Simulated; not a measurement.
**GeH3F (GeFH3): B2PLYP/STO-3G**

Aim: the electronic atomisation energy of GeH3F (GeFH3) at B2PLYP/STO-3G, from 4 runs. 

Program for the calculation: unnamed code.

57 further runs of the same task are left out: 8 that didn't finish, 49 set aside as unsound or not needed.

## 1. The system as given

The species is GeH3F (5 atoms), meant as a singlet with charge 0. SMILES: `[H][Ge]([H])([H])[F]`. Geometry: a GFN2-xTB relaxation, a rough one for these elements and not checked as a minimum.

Bond lengths: Ge1–F2 1.735 Å, Ge1–H3 1.493 Å, Ge1–H4 1.492 Å, Ge1–H5 1.493 Å. Angles: F2–Ge1–H3 103.4°, F2–Ge1–H4 103.3°, F2–Ge1–H5 103.4°, H3–Ge1–H4 114.7°, H3–Ge1–H5 114.9°, H4–Ge1–H5 114.9°.

## 2. The energy at B2PLYP/STO-3G

The input, job.yaml:

```yaml
crystal:
  periodic: [false, false, false]
  atoms:
    - symbol: Ge
      position_ang: [-0.001260, 0.000720, -0.139740]
    - symbol: F
      position_ang: [0.010260, -0.018210, 1.594920]
    - symbol: H
      position_ang: [1.448570, 0.011740, -0.494610]
    - symbol: H
      position_ang: [-0.731820, 1.260740, -0.465520]
    - symbol: H
      position_ang: [-0.725750, -1.254990, -0.495050]
basis:
  gaussian:
    orbitals: STO-3G
hamiltonian:
  xc: {name: B2PLYP}
correlation:
  frozen_orbitals: {F: 1, Ge: 9, H: 0}
accuracy: high
```

Launch:

```console
$ dft run job.yaml --threads 1 --pin off --max-ram 2610MiB --events-out events.jsonl --progress --plain --runs-dir runs
```

What it wrote:

```text
Warning: RAYON_NUM_THREADS=1 ignored (pool sized by the plan → 1); use --threads N
Functional definition: B2PLYP
  name "B2PLYP"
  parameter a = 0.53
  parameter c = 0.27
  exchange = (1 - a)*b88_x + a*exact_x
  correlation = (1 - c)*lyp_c + c*(mp2_os + mp2_ss)
388 factors; integrals over basis functions are off by at most 4.4e-9 eV
mean field evaluation 1: about -58578.6165 eV, gradient 1.6e1 eV
mean field evaluation 2: about -58578.6176 eV, gradient 1.6e1 eV
mean field evaluation 4: about -58579.9418 eV, gradient 6.5e-1 eV
mean field evaluation 8: about -58579.9443 eV, gradient 2.3e-3 eV
mean field evaluation 16: about -58579.9443 eV, gradient 2.9e-8 eV
mean field -58579.94430440 eV, -2152.7732462743 hartree, gradient 2.9e-8 eV, S^2 0.000000; 0 other end points of the search recorded, 0 dependent functions left out
10 core orbitals not correlated: weight in the atoms' cores, before any rotation towards them, 1.000 or more for the frozen orbitals, at most 0.000 for the correlated occupied ones
reference -58579.94431946 eV, -2152.7732468278 hartree; 12, 12 occupied and 4, 4 virtual orbitals, 388 factors
second order -2.08153102 eV of doubles, -0.00000000 eV of singles
Total energy: -58580.50633284 eV, -2152.7939004385 hartree
```

Wall time 2 s (1 thread of Arm Neoverse V1, shared host); peak memory 0.097 GiB.

## 3. The F atom, same level

The input, molecule.yaml:

```yaml
basis:
  gaussian:
    orbitals: STO-3G
crystal:
  periodic: [false, false, false]
  atoms:
    - {symbol: F, position_ang: [0.000000, 0.000000, 0.000000]}
correlation:
  frozen_orbitals: {F: 1}
accuracy: high
hamiltonian:
  xc: {name: B2PLYP}
magnetization:
  spin_polarized: true
  initial_magnetization: 1
```

Run the same way, it converges to -98.18742 Eh (log not shown).

## 4. The Ge atom

The input, job.yaml:

```yaml
crystal:
  periodic: [false, false, false]
  atoms:
    - {symbol: Ge, position_ang: [0.000000, 0.000000, 0.000000]}
basis:
  gaussian: {orbitals: STO-3G}
magnetization: {spin_polarized: true, initial_magnetization: 2}
hamiltonian: {xc: {name: B2PLYP}}
correlation: {frozen_orbitals: {Ge: 9}}
accuracy: high
```

Launch:

```console
$ dft run job.yaml --threads 1 --pin off --max-ram 2610MiB --events-out events.jsonl --progress --plain --runs-dir runs
```

What it wrote:

```text
Warning: RAYON_NUM_THREADS=1 ignored (pool sized by the plan → 1); use --threads N
Functional definition: B2PLYP
  name "B2PLYP"
  parameter a = 0.53
  parameter c = 0.27
  exchange = (1 - a)*b88_x + a*exact_x
  correlation = (1 - c)*lyp_c + c*(mp2_os + mp2_ss)
138 factors; integrals over basis functions are off by at most 4.5e-9 eV
mean field evaluation 1: about -55852.6354 eV, gradient 4.0e-1 eV
mean field evaluation 2: about -55852.6408 eV, gradient 4.0e-1 eV
mean field evaluation 4: about -55852.6412 eV, gradient 4.4e-4 eV
mean field evaluation 8: about -55852.6412 eV, gradient 1.3e-7 eV
mean field evaluation 16: about -55851.2987 eV, gradient 8.3e0 eV
mean field evaluation 32: about -55852.6406 eV, gradient 5.7e-2 eV
mean field -55852.64121850 eV, -2052.5467065000 hartree, gradient 1.8e-9 eV, S^2 2.000001; 6 other end points of the search recorded, 0 dependent functions left out
9 core orbitals not correlated: weight in the atoms' cores, before any rotation towards them, 1.000 or more for the frozen orbitals, at most 0.000 for the correlated occupied ones
reference -55852.64123237 eV, -2052.5467070098 hartree; 8, 6 occupied and 1, 3 virtual orbitals, 138 factors
second order -0.28778952 eV of doubles, -0.00000000 eV of singles
Total energy: -55852.71893555 eV, -2052.5495625487 hartree
```

It took 1.3 s on 1 thread of Arm Neoverse V1, shared host; peak memory 0.093 GiB.

## 5. The H atom at the same level

The input, molecule.yaml:

```yaml
crystal:
  periodic: [false, false, false]
  atoms:
    - {symbol: H, position_ang: [0.000000, 0.000000, 0.000000]}
basis:
  gaussian:
    orbitals: STO-3G
accuracy: high
hamiltonian:
  xc: {name: B2PLYP}
magnetization:
  spin_polarized: true
  initial_magnetization: 1
correlation:
  frozen_orbitals: {H: 0}
```

Run the same way, it converges to -0.46478 Eh (log not shown).

## 6. Outcome

Level: B2PLYP/STO-3G, 10 core orbitals frozen.

| quantity | value |
| --- | --- |
| molecule: total energy | -2152.79390 Eh |
| F atom: total energy | -98.18742 Eh |
| F atom: ⟨S²⟩ | 0.750 |
| Ge atom: total energy | -2052.54956 Eh |
| Ge atom: ⟨S²⟩ | 2.000 |
| H atom: total energy | -0.46478 Eh |
| H atom: ⟨S²⟩ | 0.750 |
| electronic atomisation energy | 18.030 eV |

**Reading.** Taking the molecule apart into free atoms costs 18.03 eV (416 kcal/mol), before zero-point energy and without spin-orbit coupling. In a minimal basis such a difference can be off by several eV, whatever the method.
